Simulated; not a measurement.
# SiCNF2 (SMILES N#C[Si](F)F) at UHF/STO-3G

What is the electronic atomisation energy of SiCNF2 at UHF/STO-3G? 

The calculation is run with an electronic-structure code.

36 further runs of the same task are left out: 36 set aside as unsound or not needed.

### 1 The system as given

SiCNF2: 5 atoms, total charge 0, spin state doublet. SMILES: `N#C[Si](F)F`. The coordinates come from a PBE0-D4/def2-TZVP relaxation.

Bond lengths: N1–C2 1.152 Å, C2–Si3 1.842 Å, Si3–F4 1.580 Å, Si3–F5 1.580 Å. Angles: N1–C2–Si3 172.4°, C2–Si3–F4 107.6°, C2–Si3–F5 107.6°, F4–Si3–F5 108.8°.

### 2 The energy at UHF/STO-3G

in.yaml

```yaml
crystal:
  periodic: [false, false, false]
  atoms:
    - {symbol: "N", position_ang: [1.426100, -1.103800, 1.364300]}
    - {symbol: C, position_ang: [0.743000, -0.566400, 0.607500]}
    - {symbol: Si, position_ang: [-0.192800, 0.214100, -0.773500]}
    - {symbol: F, position_ang: [-1.655600, -0.382400, -0.757500]}
    - {symbol: F, position_ang: [-0.270900, 1.764900, -0.482300]}
basis:
  gaussian:
    orbitals: STO-3G
magnetization:
  spin_polarized: true
  initial_magnetization: 1
hamiltonian:
  xc: hf
accuracy: high
output: {orbitals: {seedname: orbitals}}
```

The run is started by

```
$ dft run in.yaml --threads 1 --pin off --max-ram 3480MiB --events-out events.jsonl --progress --plain --runs-dir runs
```

The log of the run:

```text
Warning: RAYON_NUM_THREADS=1 ignored (pool sized by the plan → 1); use --threads N
Functional definition: HF
  name "HF"
  exchange = exact_x
  correlation = 0
564 factors; integrals over basis functions are off by at most 3.4e-8 eV
mean field evaluation 1: about -15581.6405 eV, gradient 2.8e1 eV
mean field evaluation 2: about -15581.7070 eV, gradient 2.8e1 eV
mean field evaluation 4: about -15586.9741 eV, gradient 2.7e0 eV
mean field evaluation 8: about -15587.0860 eV, gradient 1.4e-1 eV
mean field evaluation 16: about -15587.0949 eV, gradient 3.1e-2 eV
mean field evaluation 32: about -15583.1613 eV, gradient 1.2e1 eV
mean field -15587.09501362 eV, -572.8151764380 hartree, gradient 2.2e-8 eV, S^2 0.823920; 0 other end points of the search recorded, 0 dependent functions left out
reference -15587.09501362 eV, -572.8151764380 hartree; 23, 22 occupied and 6, 7 virtual orbitals, 564 factors
Total energy: -15587.09501362 eV, -572.8151764380 hartree
```

Wall time 0.2 s (1 thread of AMD EPYC 9R45 (Zen 5), shared host).

### 3 The C atom at the same level

in.yaml

```yaml
crystal:
  periodic: [false, false, false]
  atoms:
    - {symbol: C, position_ang: [0.000000, 0.000000, 0.000000]}
basis:
  gaussian: {orbitals: STO-3G}
magnetization: {spin_polarized: true, initial_magnetization: 2}
hamiltonian: {xc: hf}
accuracy: high
```

Run the same way, it converges to -37.19839 Eh (log not shown).

### 4 The F atom, same level

job.yaml

```yaml
crystal:
  periodic: [false, false, false]
  atoms:
    - symbol: F
      position_ang: [0.000000, 0.000000, 0.000000]
basis:
  gaussian:
    orbitals: STO-3G
magnetization:
  spin_polarized: true
  initial_magnetization: 1
hamiltonian:
  xc: hf
accuracy: high
```

The run is started by

```
$ dft run job.yaml --threads 1 --pin off --max-ram 3480MiB --events-out events.jsonl --progress --plain --runs-dir runs
```

The log of the run:

```text
Warning: RAYON_NUM_THREADS=1 ignored (pool sized by the plan → 1); use --threads N
[... 4 set-up lines as earlier in the session ...]
15 factors; integrals over basis functions are off by at most 1.2e-9 eV
mean field evaluation 1: about -2666.3486 eV, gradient 1.8e-14 eV
mean field evaluation 2: about -2666.3486 eV, gradient 0.0e0 eV
mean field -2666.34863534 eV, -97.9865050328 hartree, gradient 0.0e0 eV, S^2 0.750000; 2 other end points of the search recorded, 0 dependent functions left out
reference -2666.34863534 eV, -97.9865050328 hartree; 5, 4 occupied and 0, 1 virtual orbitals, 15 factors
Total energy: -2666.34863534 eV, -97.9865050328 hartree
```

It took 0.02 s on 1 thread of AMD EPYC 9R45 (Zen 5), shared host.

### 5 The N atom at the same level

input.yaml

```yaml
crystal:
  periodic: [false, false, false]
  atoms:
    - {symbol: "N", position_ang: [0.000000, 0.000000, 0.000000]}
basis:
  gaussian: {orbitals: STO-3G}
magnetization: {spin_polarized: true, initial_magnetization: 3}
hamiltonian: {xc: hf}
accuracy: high
```

The run is started by

```
$ dft run input.yaml --threads 1 --pin off --max-ram 3480MiB --events-out events.jsonl --progress --plain --runs-dir runs
```

The log of the run:

```text
Warning: RAYON_NUM_THREADS=1 ignored (pool sized by the plan → 1); use --threads N
[... 4 set-up lines as earlier in the session ...]
15 factors; integrals over basis functions are off by at most 1.1e-9 eV
mean field evaluation 1: about -1461.7687 eV, gradient 1.8e-14 eV
mean field evaluation 2: about -1461.7687 eV, gradient 0.0e0 eV
mean field -1461.76873496 eV, -53.7190101874 hartree, gradient 0.0e0 eV, S^2 3.750000; 0 other end points of the search recorded, 0 dependent functions left out
reference -1461.76873496 eV, -53.7190101874 hartree; 5, 2 occupied and 0, 3 virtual orbitals, 15 factors
Total energy: -1461.76873496 eV, -53.7190101874 hartree
```

Run time: 0.02 s. Hardware: 1 thread of AMD EPYC 9R45 (Zen 5), shared host.

### 6 The Si atom

run.yaml

```yaml
basis:
  gaussian:
    orbitals: STO-3G
crystal:
  periodic: [false, false, false]
  atoms:
    - symbol: Si
      position_ang: [0.000000, 0.000000, 0.000000]
magnetization:
  spin_polarized: true
  initial_magnetization: 2
hamiltonian:
  xc: hf
accuracy: high
```

Run the same way, it converges to -285.46622 Eh (log not shown).

### 7 Results

At UHF/STO-3G:

| quantity | value |
| --- | --- |
| molecule: total energy | -572.81518 Eh |
| molecule: HOMO energy (highest over α and β) | -7.83 eV |
| molecule: LUMO energy (lowest over α and β) | 4.19 eV |
| molecule: ⟨S²⟩ | 0.824 |
| C atom: total energy | -37.19839 Eh |
| C atom: ⟨S²⟩ | 2.000 |
| F atom: total energy | -97.98651 Eh |
| F atom: ⟨S²⟩ | 0.750 |
| N atom: total energy | -53.71901 Eh |
| N atom: ⟨S²⟩ | 3.750 |
| Si atom: total energy | -285.46622 Eh |
| Si atom: ⟨S²⟩ | 2.000 |
| electronic atomisation energy | 12.478 eV |

**Reading.** Taking the molecule apart into free atoms costs 12.48 eV (1204 kJ/mol), before zero-point energy and without spin-orbit coupling. Hartree–Fock lacks the correlation of the bonding pairs, which as a rule makes this value much too low; in minimal bases other errors can mask that. In a minimal basis such a difference can be off by several eV, whatever the method.
